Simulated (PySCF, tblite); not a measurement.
# C₃H₉O₄P: protonation, NMR shifts, electronic excitations, part 2 of 4

tblite 0.8.0 and PySCF 2.14.0. Atoms count from 0. The steps go on from the part before.

### 10 Single point (C3H9O4P): wB97X-D3(BJ)/def2-TZVP in toluene

Geometry: PBE0-D3(BJ)/def2-SVP.

Job settings and geometry (Å):

```
{"job": {"kind": "sp", "xc": "wB97X", "basis": "def2-TZVP", "d3": "d3bj", "grid": 2, "solvent": "toluene"}, "charge": 0, "multiplicity": 1}
C      2.160511    -1.089785    -0.437414
O      1.143886    -0.587134    -1.285918
P     -0.091824     0.241917    -0.712053
O     -1.053886     0.685391    -1.734082
O     -0.730262    -0.676269     0.454391
C     -1.873935    -1.467770     0.176342
O      0.657579     1.362687     0.154381
C     -0.109117     2.366815     0.796586
H      2.779279    -1.767020    -1.040028
H      1.727817    -1.645911     0.409273
H      2.783312    -0.269604    -0.049297
H     -2.377697    -1.665623     1.131905
H     -2.556836    -0.938052    -0.504403
H     -1.583428    -2.426655    -0.282089
H     -0.865636     2.777918     0.110024
H      0.580896     3.165330     1.097931
H     -0.609567     1.959681     1.689560
```

The program printed:

```text
final grid: 138736 points
cycle   1  E = -762.4166229259  dE = -3.926e-04  |g| = 1.636e-02  |ddm| = 7.105e-02
cycle   2  E = -762.4166292226  dE = -6.297e-06  |g| = 1.820e-02  |ddm| = 2.551e-02
cycle   3  E = -762.4166823389  dE = -5.312e-05  |g| = 1.992e-03  |ddm| = 9.540e-03
cycle   4  E = -762.4166836201  dE = -1.281e-06  |g| = 9.459e-04  |ddm| = 4.618e-03
cycle   5  E = -762.4166838395  dE = -2.194e-07  |g| = 3.030e-04  |ddm| = 1.671e-03
cycle   6  E = -762.4166838599  dE = -2.041e-08  |g| = 6.798e-05  |ddm| = 5.316e-04
cycle   7  E = -762.4166838611  dE = -1.191e-09  |g| = 1.905e-05  |ddm| = 1.147e-04
converged SCF energy = -762.4166838611
```

Run time: 29 s. Hardware: 1 thread of Arm Neoverse V1, shared host; peak memory 1.7 GiB.

### 11 Single point (C₃H₁₀O₄P+, CO[P+](O)(OC)OC): wB97X-D3(BJ)/def2-TZVP in toluene

Geometry: PBE0-D3(BJ)/def2-SVP.

Job settings and geometry (Å):

```
{"job": {"kind": "sp", "xc": "wB97X", "basis": "def2-TZVP", "d3": "d3bj", "grid": 2, "solvent": "toluene"}, "charge": 1, "multiplicity": 1}
C      2.248435    -1.036649    -0.473167
O      1.024295    -0.688711    -1.163070
P     -0.100627     0.228226    -0.607086
O     -1.019101     0.586226    -1.827106
O     -1.032593    -0.408538     0.460351
C     -2.036044    -1.423031     0.224052
O      0.594012     1.441109     0.067556
C     -0.038906     2.430099     0.912585
H      2.826822    -1.636176    -1.183099
H      2.015304    -1.628190     0.421604
H      2.793162    -0.122015    -0.207493
H     -2.467948    -1.645754     1.204884
H     -2.803955    -1.028694    -0.453301
H     -1.567202    -2.322198    -0.196380
H     -0.793668     2.982146     0.337461
H      0.762567     3.105117     1.229137
H     -0.491412     1.935533     1.781139
H     -0.590080     0.778124    -2.675871
```

The program printed:

```text
final grid: 144104 points
cycle   1  E = -762.8132473928  dE = -1.637e-04  |g| = 7.977e-03  |ddm| = 5.838e-02
cycle   2  E = -762.8132585322  dE = -1.114e-05  |g| = 5.532e-03  |ddm| = 1.225e-02
cycle   3  E = -762.8132639207  dE = -5.388e-06  |g| = 1.160e-03  |ddm| = 3.899e-03
cycle   4  E = -762.8132642259  dE = -3.052e-07  |g| = 4.372e-04  |ddm| = 1.500e-03
cycle   5  E = -762.8132642774  dE = -5.145e-08  |g| = 1.261e-04  |ddm| = 6.378e-04
cycle   6  E = -762.8132642808  dE = -3.429e-09  |g| = 3.622e-05  |ddm| = 1.296e-04
converged SCF energy = -762.8132642808
```

Run time: 28 s. Hardware: 1 thread of Arm Neoverse V1, shared host; peak memory 1.7 GiB.

### 12 Geometry optimisation with GFN2-xTB

This step treats C₃H₁₀O₄P+, `COP(=O)(OC)[OH+]C`.

Job settings and geometry (Å):

```
{"job": {"kind": "relax", "xc": "GFN2-xTB", "basis": "xTB"}, "charge": 1, "multiplicity": 1}
C      2.176800    -1.095900    -0.442700
O      1.133200    -0.578500    -1.308900
P     -0.074400     0.234300    -0.708900
O     -1.056400     0.700000    -1.754700
O     -0.733500    -0.680100     0.465700
C     -1.884900    -1.469500     0.167600
O      0.658000     1.368500     0.143400
C     -0.097700     2.375800     0.801600
H      2.788300    -1.773900    -1.041300
H      1.718500    -1.648600     0.414600
H      2.776400    -0.273600    -0.056200
H     -2.386100    -1.672300     1.131800
H     -2.568000    -0.935700    -0.487800
H     -1.576000    -2.428600    -0.291000
H     -0.873100     2.794800     0.110500
H      0.574500     3.167200     1.118900
H     -0.608400     1.965900     1.692600
H      1.238400    -0.547500    -2.273200
```

The program printed:

```text
step      E/eV     max force
  0    -814.56983    7.041
  1    -815.05358    4.107
  2    -815.18672    1.724
  3    -815.22671    0.696
  4    -815.25154    0.397
  5    -815.26038    0.338
  6    -815.27122    0.229
  7    -815.27813    0.216
  8    -815.28617    0.249
  9    -815.29423    0.272
 10    -815.30391    0.273
 11    -815.31208    0.200
 12    -815.31809    0.166
 13    -815.32223    0.161
 14    -815.32586    0.156
 15    -815.32960    0.142
 16    -815.33290    0.128
 17    -815.33545    0.138
 18    -815.33796    0.185
 19    -815.34117    0.191
 20    -815.34615    0.150
 21    -815.34985    0.135
 22    -815.35220    0.107
 23    -815.35357    0.098
 24    -815.35456    0.075
 25    -815.35525    0.076
 26    -815.35571    0.052
 27    -815.35609    0.052
 28    -815.35657    0.067
 29    -815.35736    0.095
 30    -815.35850    0.102
 31    -815.35970    0.083
 32    -815.36065    0.084
 33    -815.36150    0.072
 34    -815.36237    0.084
 35    -815.36319    0.066
 36    -815.36382    0.052
 37    -815.36429    0.053
 38    -815.36478    0.061
 39    -815.36543    0.068
 40    -815.36616    0.069
 41    -815.36674    0.067
 42    -815.36722    0.047
 43    -815.36768    0.059
 44    -815.36826    0.060
 45    -815.36901    0.065
 46    -815.36972    0.071
 47    -815.37036    0.057
 48    -815.37102    0.063
 49    -815.37177    0.058
 50    -815.37250    0.058
 51    -815.37303    0.046
 52    -815.37341    0.052
 53    -815.37376    0.046
 54    -815.37408    0.041
 55    -815.37443    0.061
 56    -815.37481    0.043
 57    -815.37509    0.033
 58    -815.37530    0.032
 59    -815.37550    0.032
 60    -815.37576    0.042
 61    -815.37609    0.044
 62    -815.37650    0.051
 63    -815.37700    0.048
 64    -815.37767    0.063
 65    -815.37852    0.085
 66    -815.37936    0.072
 67    -815.37991    0.058
 68    -815.38027    0.041
 69    -815.38059    0.053
 70    -815.38099    0.042
 71    -815.38151    0.045
 72    -815.38187    0.038
 73    -815.38213    0.040
 74    -815.38239    0.037
 75    -815.38257    0.045
 76    -815.38272    0.031
 77    -815.38284    0.026
 78    -815.38309    0.030
 79    -815.38331    0.030
 80    -815.38369    0.040
 81    -815.38401    0.046
 82    -815.38201    0.276
 83    -815.38430    0.031
 84    -815.38447    0.031
 85    -815.37148    0.622
 86    -815.38476    0.023
 87    -815.38495    0.022
 88    -815.38215    0.334
 89    -815.38539    0.025
 90    -815.38569    0.029
 91    -815.36835    0.690
 92    -815.38589    0.029
 93    -815.38607    0.031
 94    -815.37095    0.658
 95    -815.38636    0.029
 96    -815.38660    0.029
 97    -815.37166    0.651
 98    -815.38694    0.026
 99    -815.38722    0.024
100    -815.37234    0.643
101    -815.38759    0.022
102    -815.38788    0.022
103    -815.38276    0.413
104    -815.38841    0.022
105    -815.38874    0.026
106    -815.38848    0.193
107    -815.38936    0.042
108    -815.38957    0.049
109    -815.39012    0.091
110    -815.39053    0.052
111    -815.39141    0.080
112    -815.39169    0.073
113    -815.39185    0.050
114    -815.39227    0.076
115    -815.39259    0.059
116    -815.39295    0.059
117    -815.39324    0.043
118    -815.39356    0.057
119    -815.39391    0.061
120    -815.39439    0.052
121    -815.39487    0.046
122    -815.39515    0.043
123    -815.39541    0.045
124    -815.39567    0.051
125    -815.39595    0.035
126    -815.39622    0.043
127    -815.39650    0.051
128    -815.39679    0.058
129    -815.39716    0.051
130    -815.39762    0.047
131    -815.39830    0.054
132    -815.39887    0.055
133    -815.39950    0.048
134    -815.40003    0.046
135    -815.40024    0.062
136    -815.40065    0.042
137    -815.40081    0.028
138    -815.40095    0.015
139    -815.40100    0.013
140    -815.40104    0.012
141    -815.40107    0.011
142    -815.40110    0.009
```

Step by step: (not every step is listed)

| step | energy from step 0 (eV) | largest force (eV/Å) |
| --- | --- | --- |
| 0 | 0.0000 | 7.0407 |
| 1 | -0.4837 | 4.1067 |
| 2 | -0.6169 | 1.7237 |
| 3 | -0.6569 | 0.6960 |
| 4 | -0.6817 | 0.3969 |
| 5 | -0.6906 | 0.3378 |
| 6 | -0.7014 | 0.2292 |
| 7 | -0.7083 | 0.2162 |
| 8 | -0.7163 | 0.2487 |
| 20 | -0.7763 | 0.1500 |
| 32 | -0.7908 | 0.0841 |
| 44 | -0.7984 | 0.0602 |
| 56 | -0.8050 | 0.0426 |
| 68 | -0.8104 | 0.0408 |
| 80 | -0.8139 | 0.0402 |
| 92 | -0.8161 | 0.0295 |
| 104 | -0.8186 | 0.0218 |
| 116 | -0.8231 | 0.0592 |
| 128 | -0.8270 | 0.0580 |
| 137 | -0.8310 | 0.0282 |
| 138 | -0.8311 | 0.0145 |
| 139 | -0.8312 | 0.0129 |
| 140 | -0.8312 | 0.0117 |
| 141 | -0.8312 | 0.0110 |
| 142 | -0.8313 | 0.0094 |

Close pairs (by a distance rule), those that changed most:

| bond | before (Å) | after (Å) | change (Å) |
| --- | --- | --- | --- |
| O1–P2 | 1.574 | 1.877 | +0.302 |
| P2–O4 | 1.628 | 1.543 | -0.085 |
| P2–O3 | 1.508 | 1.441 | -0.068 |
| P2–O6 | 1.597 | 1.548 | -0.049 |
| C7–H14 | 1.120 | 1.090 | -0.030 |
| C0–H9 | 1.118 | 1.089 | -0.030 |
| O6–C7 | 1.421 | 1.440 | +0.019 |
| C5–H13 | 1.107 | 1.089 | -0.018 |

The final coordinates are the input of the step that follows.

### 13 Infrared spectrum with GFN2-xTB

Job settings and geometry (Å):

```
{"job": {"kind": "ir", "xc": "GFN2-xTB", "basis": "xTB"}, "charge": 1, "multiplicity": 1}
C      2.117600    -0.963298    -0.431642
O      0.959136    -0.506775    -1.157864
P     -0.512201     0.264618    -0.285147
O     -1.258338     0.840252    -1.374654
O     -0.955130    -0.991890     0.492537
C     -1.959149    -1.877845    -0.035250
O      0.237777     1.114782     0.769089
C      0.208484     2.554090     0.721790
H      2.603920    -1.749338    -1.010157
H      1.759547    -1.366923     0.513988
H      2.814025    -0.147949    -0.238099
H     -2.636199    -2.111115     0.785193
H     -2.505670    -1.401975    -0.848563
H     -1.478175    -2.789815    -0.387216
H     -0.368110     2.904498    -0.133683
H      1.234869     2.913757     0.660732
H     -0.247632     2.905580     1.646281
H      1.190719    -0.088187    -2.005270
```

The program printed:

```text
mode    cm-1     km/mol
  1      59.3      1.53
  2      68.5      1.99
  3      97.5      3.63
  4     106.6      1.36
  5     117.2      0.66
  6     120.9      0.99
  7     136.4      0.58
  8     154.5      3.85
  9     205.1     24.95
 10     260.9      3.93
 11     279.3      1.69
 12     338.5     12.46
 13     398.3     66.96
 14     446.9    258.93
 15     462.9     63.39
 16     521.8    182.41
 17     788.3     92.20
 18     845.9     77.59
 19     975.0     15.69
 20    1003.3    133.14
 21    1046.4    477.22
 22    1067.4     47.15
 23    1100.9      0.43
 24    1103.3      0.86
 25    1105.6      0.72
 26    1126.9      6.08
 27    1132.3     93.65
 28    1203.7     52.45
 29    1352.1    337.27
 30    1387.7      9.68
 31    1391.0     16.64
 32    1397.1      6.76
 33    1430.1     19.92
 34    1433.6      6.43
 35    1435.4     47.89
 36    1436.5      6.11
 37    1443.0     21.25
 38    1448.6     28.92
 39    2999.7      3.41
 40    3001.1      4.14
 41    3008.0      0.96
 42    3011.1      0.98
 43    3014.4      0.18
 44    3018.8      0.53
 45    3021.5      1.15
 46    3028.0      0.99
 47    3051.2      1.50
 48    3334.8    103.57
ZPE 364.367  H(298)-E 398.298  G(298)-E 267.272 kJ/mol  S 439.46 J/(mol K)
```

The strongest bands and the atoms that carry them (share of the mass-weighted mode):

| cm⁻¹ | km/mol | atoms |
| --- | --- | --- |
| 447 | 258.9 | P2 49 %, O3 14 %, O4 14 % |
| 522 | 182.4 | H17 64 %, O1 13 % |
| 788 | 92.2 | O6 26 %, O4 23 %, O3 14 %, P2 13 % |
| 1003 | 133.1 | H17 28 %, H9 28 %, O1 21 %, C0 12 % |
| 1046 | 477.2 | O6 31 %, C7 19 %, O4 17 % |
| 1132 | 93.7 | H12 17 %, H14 15 %, O4 12 %, O6 10 % |
| 1352 | 337.3 | O3 51 %, P2 35 % |
| 3335 | 103.6 | H17 94 % |

### 14 Relaxing the molecule at PBE0-D3(BJ)/def2-SVP

This step treats C₃H₁₀O₄P+, `COP(=O)(OC)[OH+]C`.

The job, as its differences from that of step 13:

```diff
@@ -1,2 +1,2 @@
-{"job": {"kind": "ir", "xc": "GFN2-xTB", "basis": "xTB"}, "charge": 1, "multiplicity": 1}
+{"job": {"xc": "PBE0", "basis": "def2-SVP", "d3": "d3bj", "grid": 1, "kind": "geom"}, "charge": 1, "multiplicity": 1}
 C      2.117600    -0.963298    -0.431642
```

The program printed:

```text
step   0  E = -761.34972637  max force = 0.021669
step   1  E = -761.35245138  max force = 0.007596
step   2  E = -761.35282167  max force = 0.004230
step   3  E = -761.35289505  max force = 0.000472
step   4  E = -761.35291392  max force = 0.000471
step   5  E = -761.35294198  max force = 0.001503
step   6  E = -761.35295194  max force = 0.000753
step   7  E = -761.35295600  max force = 0.000130
optimisation converged
```

Wall time 1.9 min (1 thread of Arm Neoverse V1, shared host); peak memory 1.2 GiB.

Step by step:

| step | energy from step 0 (eV) | largest force component (eV/Å) |
| --- | --- | --- |
| 0 | 0.0000 | 1.1143 |
| 1 | -0.0742 | 0.3906 |
| 2 | -0.0842 | 0.2175 |
| 3 | -0.0862 | 0.0243 |
| 4 | -0.0867 | 0.0242 |
| 5 | -0.0875 | 0.0773 |
| 6 | -0.0878 | 0.0387 |
| 7 | -0.0879 | 0.0067 |

Close pairs (by a distance rule), those that changed most:

| bond | before (Å) | after (Å) | change (Å) |
| --- | --- | --- | --- |
| O1–P2 | 1.877 | 1.823 | -0.054 |
| P2–O3 | 1.441 | 1.460 | +0.020 |
| C0–O1 | 1.441 | 1.459 | +0.018 |
| P2–O4 | 1.543 | 1.555 | +0.012 |
| O6–C7 | 1.440 | 1.450 | +0.010 |
| O4–C5 | 1.439 | 1.449 | +0.009 |
| C5–H12 | 1.089 | 1.098 | +0.009 |
| P2–O6 | 1.548 | 1.557 | +0.009 |

The end geometry stands in the next job.

| at the end point | value |
| --- | --- |
| point group (found at 0.08 Å tolerance) | C1 |
| rotational constants (GHz, main isotopes) | 1.983, 1.525, 1.161 |

### 15 Single point (C₃H₁₀O₄P+, COP(=O)(OC)[OH+]C): wB97X-D3(BJ)/def2-TZVP

Geometry: PBE0-D3(BJ)/def2-SVP.

Job settings and geometry (Å):

```
{"job": {"kind": "sp", "xc": "wB97X", "basis": "def2-TZVP", "d3": "d3bj", "grid": 2}, "charge": 1, "multiplicity": 1}
C      2.058654    -1.013835    -0.415369
O      0.896898    -0.464938    -1.106949
P     -0.533281     0.323760    -0.297680
O     -1.192699     0.986776    -1.419180
O     -1.086906    -0.933391     0.431137
C     -2.031257    -1.849457    -0.174888
O      0.205793     1.088412     0.839233
C      0.379029     2.527992     0.861229
H      2.501371    -1.771254    -1.071914
H      1.671899    -1.476190     0.499000
H      2.762166    -0.205303    -0.183788
H     -2.696408    -2.177533     0.630900
H     -2.604166    -1.341365    -0.961800
H     -1.479370    -2.705241    -0.584096
H     -0.134958     2.989119     0.007402
H      1.455028     2.736660     0.829045
H     -0.047642     2.885749     1.805058
H      1.063668    -0.108960    -1.999403
```

The program printed:

```text
coarse grid: 15432 points
cycle   1  E = -762.4707095847  dE =  1.777e+00  |g| = 1.119e+00  |ddm| = 3.130e+00
cycle   2  E = -762.4192846240  dE =  5.142e-02  |g| = 1.322e+00  |ddm| = 1.380e+00
cycle   3  E = -762.7084975809  dE = -2.892e-01  |g| = 1.549e-01  |ddm| = 7.481e-01
cycle   4  E = -762.7118659042  dE = -3.368e-03  |g| = 7.087e-02  |ddm| = 1.056e-01
cycle   5  E = -762.7127030484  dE = -8.371e-04  |g| = 1.357e-02  |ddm| = 4.278e-02
cycle   6  E = -762.7127378041  dE = -3.476e-05  |g| = 3.749e-03  |ddm| = 1.064e-02
cycle   7  E = -762.7127404700  dE = -2.666e-06  |g| = 1.602e-03  |ddm| = 3.286e-03
final grid: 144104 points
cycle   8  E = -762.7162904987  dE = -6.751e-05  |g| = 7.690e-03  |ddm| = 2.733e-02
cycle   9  E = -762.7162913488  dE = -8.500e-07  |g| = 7.497e-03  |ddm| = 6.472e-03
cycle  10  E = -762.7163000104  dE = -8.662e-06  |g| = 5.816e-04  |ddm| = 3.188e-03
cycle  11  E = -762.7163000662  dE = -5.581e-08  |g| = 2.877e-04  |ddm| = 5.410e-04
cycle  12  E = -762.7163000828  dE = -1.653e-08  |g| = 6.512e-05  |ddm| = 1.818e-04
cycle  13  E = -762.7163000837  dE = -8.822e-10  |g| = 2.710e-05  |ddm| = 5.663e-05
converged SCF energy = -762.7163000837
```

It took 37 s on 1 thread of Arm Neoverse V1, shared host; peak memory 1.6 GiB.

### 16 Single point (C3H10O4P+, COP(=O)(OC)[OH+]C): wB97X-D3(BJ)/def2-TZVP in toluene

Geometry: PBE0-D3(BJ)/def2-SVP.

The job, as its differences from that of step 15:

```diff
@@ -1,2 +1,2 @@
-{"job": {"kind": "sp", "xc": "wB97X", "basis": "def2-TZVP", "d3": "d3bj", "grid": 2}, "charge": 1, "multiplicity": 1}
+{"job": {"kind": "sp", "xc": "wB97X", "basis": "def2-TZVP", "d3": "d3bj", "grid": 2, "solvent": "toluene"}, "charge": 1, "multiplicity": 1}
 C      2.058654    -1.013835    -0.415369
```

The program printed:

```text
final grid: 144104 points
cycle   1  E = -762.7703898990  dE = -4.720e-04  |g| = 2.306e-02  |ddm| = 9.995e-02
cycle   2  E = -762.7703719255  dE =  1.797e-05  |g| = 2.745e-02  |ddm| = 2.942e-02
cycle   3  E = -762.7704953736  dE = -1.234e-04  |g| = 2.415e-03  |ddm| = 1.420e-02
cycle   4  E = -762.7704969603  dE = -1.587e-06  |g| = 9.315e-04  |ddm| = 4.055e-03
cycle   5  E = -762.7704972124  dE = -2.520e-07  |g| = 4.950e-04  |ddm| = 1.789e-03
cycle   6  E = -762.7704972609  dE = -4.851e-08  |g| = 8.275e-05  |ddm| = 5.032e-04
cycle   7  E = -762.7704972631  dE = -2.255e-09  |g| = 2.840e-05  |ddm| = 1.354e-04
converged SCF energy = -762.7704972631
```

Wall time 30 s (1 thread of Arm Neoverse V1, shared host); peak memory 1.7 GiB.

### 17 Protonation: wB97X-D3(BJ)/def2-TZVP

This step combines the energies above: geometries from PBE0-D3(BJ)/def2-SVP, zero-point and thermal terms from GFN2-xTB.

Job settings and geometry (Å):

```
{"job": {"kind": "pa", "geom": {"xc": "PBE0", "basis": "def2-SVP", "d3": "d3bj", "grid": 1}, "level": {"xc": "wB97X", "basis": "def2-TZVP", "d3": "d3bj", "solvents": ["toluene"]}}, "charge": 0, "multiplicity": 1}
C      2.160511    -1.089785    -0.437414
O      1.143886    -0.587134    -1.285918
P     -0.091824     0.241917    -0.712053
O     -1.053886     0.685391    -1.734082
O     -0.730262    -0.676269     0.454391
C     -1.873935    -1.467770     0.176342
O      0.657579     1.362687     0.154381
C     -0.109117     2.366815     0.796586
H      2.779279    -1.767020    -1.040028
H      1.727817    -1.645911     0.409273
H      2.783312    -0.269604    -0.049297
H     -2.377697    -1.665623     1.131905
H     -2.556836    -0.938052    -0.504403
H     -1.583428    -2.426655    -0.282089
H     -0.865636     2.777918     0.110024
H      0.580896     3.165330     1.097931
H     -0.609567     1.959681     1.689560
```

Output (the driver's rows laid out field by field):

```text
protonation site by site, wB97X-D3(BJ)/def2-TZVP // PBE0-D3(BJ)/def2-SVP

row 1
  formula                 C3H10O4P
  charge                  1
  multiplicity            1
  smiles                  CO[P+](O)(OC)OC
  kept                    yes
  pieces                  1
  point_group             C1
  atom                    3
  element                 O
  electronic              930.3
  enthalpy                909.34
  free_energy             881.66
  solution                toluene 992.58
  share_gas               1.0
  share_solution          toluene 1.0

row 2
  formula                 C3H10O4P
  charge                  1
  multiplicity            1
  smiles                  COP(=O)(OC)[OH+]C
  kept                    yes
  pieces                  1
  point_group             C1
  atom                    1
  element                 O
  electronic              803.95
  enthalpy                782.04
  free_energy             753.95
  solution                toluene 878.94
  share_gas               4.228e-23
  share_solution          toluene 1.233e-20
```

Wall time 8.1 min (1 thread of Arm Neoverse V1, shared host); peak memory 1.7 GiB.

Energy given off on adding a proton (kJ/mol, gas phase, 298 K for the thermal columns):

| site | product | electronic | enthalpy | free energy |
| --- | --- | --- | --- | --- |
| O3 | CO[P+](O)(OC)OC | 930.3 | 909.3 | 881.7 |
| O1 | COP(=O)(OC)[OH+]C | 804.0 | 782.0 | 754.0 |

Free energies in a continuum (kJ/mol, same sign; the bare proton is left unsolvated, so these are no solution acidities or basicities): toluene: O3 992.6, O1 878.9.

(Part 2 of 4 ends here.)
